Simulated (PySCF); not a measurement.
# C2H12BPSSi: a tour of settings, part 2 of 3

PySCF 2.14.0. Atoms count from 0.

## 4. NMR shieldings: OLYP/pcSseg-1

What the job is given:

```
{"job": {"kind": "nmr", "xc": "OLYP", "basis": "pcSseg-1", "pop": true, "scf": {"conv": 1e-07, "guess": "vsap"}}, "charge": 0, "multiplicity": 1}
C      2.891453     0.856462    -0.533832
S      1.367920     0.600282     0.424970
Si     0.734478    -1.328988    -0.358325
C     -1.029973    -1.499500     0.261771
B     -2.133514    -0.473888    -0.386804
P     -1.591335     1.387321    -0.262909
H      3.609322     0.084922    -0.274448
H      3.279659     1.832328    -0.263190
H      2.669412     0.823525    -1.596109
H      0.897752    -1.212816    -1.811453
H      1.717645    -2.286173     0.155002
H     -1.014329    -1.384052     1.349153
H     -1.362234    -2.522000     0.077774
H     -2.306880    -0.622988    -1.560483
H     -3.163619    -0.460931     0.223142
H     -2.668799     2.213806    -0.547511
H     -0.685513     2.011517    -1.095752
H     -1.220205     1.987489     0.922587
```

With the program's defaults for keys left out, this is: GIAO OLYP/pcSseg-1 NMR shielding, non-relativistic, gas phase.

The log of the run:

```text
final grid: 133688 points
cycle   1  E = -1128.6521626246  dE =  6.472e+00  |g| = 4.000e+00  |ddm| = 3.459e+01
cycle   2  E = -1075.0937267650  dE =  5.356e+01  |g| = 1.336e+01  |ddm| = 3.598e+01
cycle   3  E = -1122.8076169521  dE = -4.771e+01  |g| = 6.720e+00  |ddm| = 1.101e+01
cycle   4  E = -1135.2121550287  dE = -1.240e+01  |g| = 2.508e+00  |ddm| = 5.859e+00
cycle   5  E = -1136.6699911467  dE = -1.458e+00  |g| = 1.394e+00  |ddm| = 3.248e+00
cycle   6  E = -1137.0942188132  dE = -4.242e-01  |g| = 6.204e-01  |ddm| = 1.565e+00
cycle   7  E = -1137.1992436905  dE = -1.050e-01  |g| = 1.935e-01  |ddm| = 8.247e-01
cycle   8  E = -1137.2092758492  dE = -1.003e-02  |g| = 7.896e-02  |ddm| = 3.933e-01
cycle   9  E = -1137.2109103154  dE = -1.634e-03  |g| = 2.779e-02  |ddm| = 1.504e-01
cycle  10  E = -1137.2111193802  dE = -2.091e-04  |g| = 5.829e-03  |ddm| = 4.916e-02
cycle  11  E = -1137.2111308187  dE = -1.144e-05  |g| = 1.496e-03  |ddm| = 1.113e-02
cycle  12  E = -1137.2111314014  dE = -5.827e-07  |g| = 3.841e-04  |ddm| = 2.297e-03
cycle  13  E = -1137.2111314426  dE = -4.120e-08  |g| = 1.058e-04  |ddm| = 6.154e-04
converged SCF energy = -1137.2111314426

GIAO shielding tensors (ppm)
atom      isotropic    diamagn.    paramagn.     s11        s22        s33       span
  0 C      166.016     249.546     -83.529    151.363    158.976    187.709     36.345
  1 S      676.132    1063.092    -386.961    583.282    596.989    848.124    264.841
  2 Si     354.081     881.682    -527.602    297.364    345.814    419.063    121.699
  3 C      186.693     251.059     -64.366    181.615    183.616    194.848     13.233
  4 B      136.292     187.622     -51.330    122.772    135.722    150.382     27.610
  5 P      480.503     967.406    -486.903    451.209    464.583    525.716     74.507
  6 H       29.621      29.379       0.241     24.068     27.099     37.695     13.628
  7 H       29.688      29.800      -0.112     24.011     26.953     38.100     14.089
  8 H       29.864      30.978      -1.114     24.398     28.234     36.961     12.563
  9 H       27.203      31.192      -3.989     24.659     25.406     31.545      6.886
 10 H       26.646      30.148      -3.503     22.489     24.950     32.498     10.009
 11 H       31.650      31.881      -0.231     27.846     29.229     37.875     10.029
 12 H       31.466      29.184       2.282     26.137     28.531     39.729     13.592
 13 H       29.835      28.723       1.112     26.188     29.197     34.118      7.929
 14 H       29.700      28.553       1.147     25.006     29.388     34.706      9.700
 15 H       27.779      28.692      -0.913     23.071     24.206     36.060     12.989
 16 H       27.241      31.326      -4.085     21.138     27.908     32.677     11.539
 17 H       27.736      31.198      -3.462     22.098     27.612     33.499     11.400
```

It took 36 s on 1 thread of Arm Neoverse V2, shared host; peak memory 0.73 GiB.

Key values: σ C0 166.0, C3 186.7, S1 676, Si2 354.1, H9 26.92, H15 27.59 ppm (means over like atoms).

## 5. Indirect couplings: PBE0/6-31++G**

Same as in step 4 but for these lines:

```diff
@@ -1,2 +1,2 @@
-{"job": {"kind": "nmr", "xc": "OLYP", "basis": "pcSseg-1", "pop": true, "scf": {"conv": 1e-07, "guess": "vsap"}}, "charge": 0, "multiplicity": 1}
+{"job": {"kind": "j", "xc": "PBE0", "basis": "6-31++G**", "grid": 1, "scf": {"conv": 1e-08}}, "charge": 0, "multiplicity": 1}
 C      2.891453     0.856462    -0.533832
```

With the program's defaults for keys left out, this is: PBE0/6-31++G** indirect spin-spin coupling, non-relativistic, gas phase.

The log of the run:

```text
final grid: 64344 points
cycle   1  E = -1136.6777149411  dE =  2.905e-01  |g| = 4.702e-01  |ddm| = 8.263e+00
cycle   2  E = -1136.6435623127  dE =  3.415e-02  |g| = 5.747e-01  |ddm| = 1.894e+01
cycle   3  E = -1136.7496638792  dE = -1.061e-01  |g| = 5.373e-02  |ddm| = 1.362e+01
cycle   4  E = -1136.7503241058  dE = -6.602e-04  |g| = 2.635e-02  |ddm| = 3.526e-01
cycle   5  E = -1136.7505226165  dE = -1.985e-04  |g| = 4.934e-03  |ddm| = 1.386e-01
cycle   6  E = -1136.7505295923  dE = -6.976e-06  |g| = 1.509e-03  |ddm| = 3.432e-02
cycle   7  E = -1136.7505302400  dE = -6.477e-07  |g| = 3.204e-04  |ddm| = 1.572e-02
cycle   8  E = -1136.7505302690  dE = -2.901e-08  |g| = 7.903e-05  |ddm| = 3.321e-03
cycle   9  E = -1136.7505302710  dE = -1.980e-09  |g| = 1.500e-05  |ddm| = 1.164e-03
converged SCF energy = -1136.7505302710

Indirect spin-spin couplings (Hz)
  i      j    bonds     total        FC       PSO       DSO        SD
  0 C    1 S    1     -7.966    -9.877     1.875     0.036         -
  0 C    2 Si   2      0.964     0.711     0.203    -0.004     0.054
  0 C    3 C    3      2.258     2.377    -0.053    -0.066         -
  0 C    6 H    1    150.538   149.130     0.692     0.716         -
  0 C    7 H    1    149.587   148.188     0.704     0.694         -
  0 C    8 H    1    148.905   147.479     0.695     0.730         -
  0 C    9 H    3      3.019     2.903    -0.034     0.150         -
  0 C   10 H    3      0.231     0.220     0.000     0.011         -
  0 C   11 H    4     -0.385    -0.193     0.067    -0.259         -
  0 C   12 H    4      0.691     0.866     0.110    -0.285         -
  0 C   14 H    5     -0.236    -0.104     0.092    -0.225         -
  0 C   15 H    6      0.407     0.576     0.069    -0.238         -
  0 C   17 H    6      0.486     0.607     0.019    -0.141         -
  1 S    2 Si   1     11.053    10.529     2.345    -0.020    -1.801
  1 S    3 C    2      2.755     2.830    -0.079     0.004         -
  1 S    4 B    3     -0.016    -0.042     0.021     0.002     0.002
  1 S    5 P    4      9.191     8.864     0.359     0.024    -0.056
  1 S    6 H    2      0.179    -0.093     0.310    -0.038         -
  1 S    7 H    2      3.702     3.283     0.452    -0.033         -
  1 S    8 H    2     -0.151    -0.476     0.362    -0.037         -
  1 S    9 H    2      0.984     1.015    -0.002    -0.029         -
  1 S   10 H    2      2.288     2.358    -0.038    -0.032         -
  1 S   11 H    3      0.702     0.517     0.146     0.039         -
  1 S   12 H    3      4.117     4.134     0.079    -0.096         -
  1 S   14 H    4     -0.174    -0.205     0.076    -0.044         -
  1 S   15 H    5      6.304     6.365     0.035    -0.095         -
  1 S   16 H    5      2.363     2.356    -0.086     0.093         -
  1 S   17 H    5      2.853     2.799    -0.034     0.089         -
  2 Si   3 C    1    -55.341   -56.620     2.350    -0.103    -0.968
  2 Si   4 B    2      3.636     3.521     0.066    -0.023     0.072
  2 Si   5 P    3     -9.229    -9.209    -0.096    -0.020     0.095
  2 Si   6 H    3     -1.171    -1.258     0.076    -0.054     0.065
  2 Si   7 H    3     -7.490    -7.630    -0.131     0.284    -0.013
  2 Si   8 H    3     -1.955    -2.017     0.069    -0.080     0.073
  2 Si   9 H    1   -177.894  -178.074     0.960    -0.351    -0.430
  2 Si  10 H    1   -177.337  -177.526     0.970    -0.324    -0.457
  2 Si  11 H    2      7.271     7.038     0.360     0.019    -0.147
  2 Si  12 H    2      6.428     6.403     0.228     0.048    -0.251
  2 Si  13 H    3     -1.614    -1.659     0.054    -0.043     0.035
  2 Si  14 H    3    -14.628   -14.582    -0.164     0.162    -0.044
  2 Si  15 H    4      0.996     0.813    -0.082     0.250     0.015
  2 Si  17 H    4      0.548     0.442    -0.011     0.085     0.031
  3 C    4 B    1     63.251    62.959    -0.323     0.258     0.357
  3 C    5 P    2     -0.697    -0.208    -0.340     0.051    -0.201
  3 C    6 H    4     -0.390    -0.201     0.046    -0.235         -
  3 C    7 H    4      1.396     1.574     0.107    -0.285         -
  3 C    9 H    2      4.311     4.544    -0.011    -0.222         -
  3 C   10 H    2      3.383     3.653    -0.010    -0.261         -
  3 C   11 H    1    134.373   131.903     1.575     0.896         -
  3 C   12 H    1    136.518   134.128     1.550     0.840         -
  3 C   13 H    2     -4.256    -4.429     0.104     0.069         -
  3 C   14 H    2     -3.625    -3.797     0.113     0.059         -
  3 C   15 H    3      7.451     7.674     0.116    -0.339         -
  3 C   16 H    3     -0.643    -0.541     0.059    -0.162         -
  3 C   17 H    3      0.520     0.504     0.045    -0.029         -
  4 B    5 P    1     55.870    58.022    -3.310     0.225     0.933
  4 B    7 H    5     -0.198    -0.044     0.109    -0.261    -0.002
  4 B    9 H    3      1.025     1.003    -0.037     0.074    -0.016
  4 B   10 H    3      4.362     4.636     0.143    -0.430     0.013
  4 B   11 H    2     -6.464    -6.578     0.050    -0.008     0.073
  4 B   12 H    2     -3.818    -4.101     0.186    -0.023     0.120
  4 B   13 H    1    126.692   125.835    -0.402     0.997     0.262
  4 B   14 H    1    130.721   129.879    -0.392     0.974     0.259
  4 B   15 H    2      1.493     1.750     0.054    -0.308    -0.003
  4 B   16 H    2     -1.294    -0.874     0.123    -0.539    -0.004
  4 B   17 H    2     -0.966    -0.567     0.120    -0.514    -0.005
  5 P    6 H    6      1.228     1.399     0.230    -0.366    -0.035
  5 P    8 H    6     -0.164    -0.158     0.005    -0.013     0.002
  5 P    9 H    4     -0.632    -0.708     0.103     0.029    -0.056
  5 P   10 H    4     -1.662    -1.413     0.250    -0.466    -0.033
  5 P   11 H    3      4.066     3.845     0.157     0.065    -0.002
  5 P   12 H    3     48.049    47.702     0.575    -0.428     0.199
  5 P   13 H    2     -5.210    -5.693    -0.023     0.058     0.448
  5 P   14 H    2     -4.138    -4.419    -0.155     0.050     0.386
  5 P   15 H    1    271.188   268.795     1.759     0.398     0.237
  5 P   16 H    1    328.730   326.391     1.324     0.507     0.508
  5 P   17 H    1    317.264   315.059     1.227     0.488     0.490
  6 H    7 H    2    -14.859   -14.581     2.309    -2.587         -
  6 H    8 H    2    -12.777   -12.553     2.263    -2.486         -
  6 H    9 H    4      0.267     0.120     0.000     0.147         -
  6 H   10 H    4      0.881     0.255    -0.538     1.164         -
  6 H   11 H    5     -0.485    -0.002     0.248    -0.732         -
  6 H   12 H    5     -0.646    -0.131     0.371    -0.886         -
  6 H   13 H    6     -0.370     0.003     0.320    -0.693         -
  6 H   14 H    6     -0.307     0.139     0.422    -0.867         -
  6 H   15 H    7      0.571     1.222     0.461    -1.113         -
  7 H    8 H    2    -14.713   -14.440     2.281    -2.554         -
  7 H    9 H    4     -0.360    -0.007     0.647    -1.000         -
  7 H   10 H    4     -0.822    -0.317     0.628    -1.134         -
  7 H   11 H    5     -0.718    -0.149     0.407    -0.975         -
  7 H   13 H    6     -0.361     0.005     0.335    -0.701         -
  7 H   14 H    6     -0.402     0.032     0.393    -0.827         -
  7 H   15 H    7     -0.588    -0.114     0.249    -0.723         -
  7 H   16 H    7      0.263    -0.006    -0.117     0.387         -
  7 H   17 H    7     -0.155    -0.065     0.024    -0.114         -
  8 H    9 H    4      1.054     0.013    -0.843     1.883         -
  8 H   11 H    5     -0.580     0.039     0.402    -1.021         -
  8 H   12 H    5     -0.581    -0.080     0.374    -0.876         -
  8 H   14 H    6     -0.378    -0.007     0.327    -0.698         -
  8 H   15 H    7     -0.335     0.133     0.186    -0.654         -
  8 H   16 H    7      0.858     0.200    -0.503     1.161         -
  8 H   17 H    7     -0.395    -0.063     0.195    -0.527         -
  9 H   10 H    2     12.436    13.720     0.398    -1.682         -
  9 H   11 H    3      7.450     8.852     0.867    -2.269         -
  9 H   12 H    3     -0.788    -0.326     0.301    -0.764         -
  9 H   13 H    4      0.536     0.007    -0.354     0.884         -
  9 H   14 H    4     -0.672    -0.316     0.524    -0.881         -
  9 H   15 H    5     -0.530     0.079     0.293    -0.902         -
  9 H   16 H    5      0.482    -0.020    -0.269     0.770         -
  9 H   17 H    5     -0.576     0.090     0.309    -0.975         -
 10 H   11 H    3     -0.400    -0.140     0.147    -0.406         -
 10 H   12 H    3      0.647     0.887     0.142    -0.382         -
 10 H   13 H    4     -0.807    -0.041     0.403    -1.169         -
 10 H   14 H    4      2.093     2.673     0.548    -1.129         -
 10 H   15 H    5     -0.835     0.101     0.448    -1.385         -
 10 H   16 H    5     -0.933    -0.111     0.327    -1.149         -
 10 H   17 H    5     -0.378     0.322     0.310    -1.010         -
 11 H   12 H    2    -17.361   -17.657     2.060    -1.764         -
 11 H   13 H    3      8.507     8.960     1.289    -1.742         -
 11 H   14 H    3      5.186     4.806     0.049     0.332         -
 11 H   15 H    4     -1.233    -0.461     0.462    -1.234         -
 11 H   16 H    4     -0.768    -0.075     0.459    -1.153         -
 11 H   17 H    4      0.403     0.029    -0.268     0.643         -
 12 H   13 H    3      4.072     3.813     0.235     0.024         -
 12 H   14 H    3      2.730     2.600     0.378    -0.248         -
 12 H   15 H    4      0.791     1.425     0.699    -1.333         -
 12 H   16 H    4     -0.609     0.009     0.696    -1.314         -
 12 H   17 H    4     -1.119    -0.615     0.734    -1.238         -
 13 H   14 H    2    -14.765   -14.783     0.929    -0.911         -
 13 H   15 H    3      0.143     0.391     0.178    -0.426         -
 13 H   16 H    3      3.175     3.449     0.127    -0.401         -
 13 H   17 H    3     20.602    22.192     0.799    -2.389         -
 14 H   15 H    3      5.301     5.224    -0.026     0.104         -
 14 H   16 H    3     21.622    23.228     0.769    -2.374         -
 14 H   17 H    3     -0.766    -0.250     0.268    -0.783         -
 15 H   16 H    2    -11.307   -10.594     0.667    -1.380         -
 15 H   17 H    2    -12.215   -11.429     0.689    -1.475         -
 16 H   17 H    2    -11.028   -10.294     0.635    -1.370         -
```

It took 62 s on 1 thread of Arm Neoverse V2, shared host; peak memory 0.94 GiB.

This basis has no tight s functions, so the Fermi-contact terms are rough.

This run: J(P5,H15) 305.7 Hz, J(Si2,H9) -177.6 Hz, J(C0,H6) 149.7 Hz (means over like pairs).

(Part 2 of 3 ends here.)
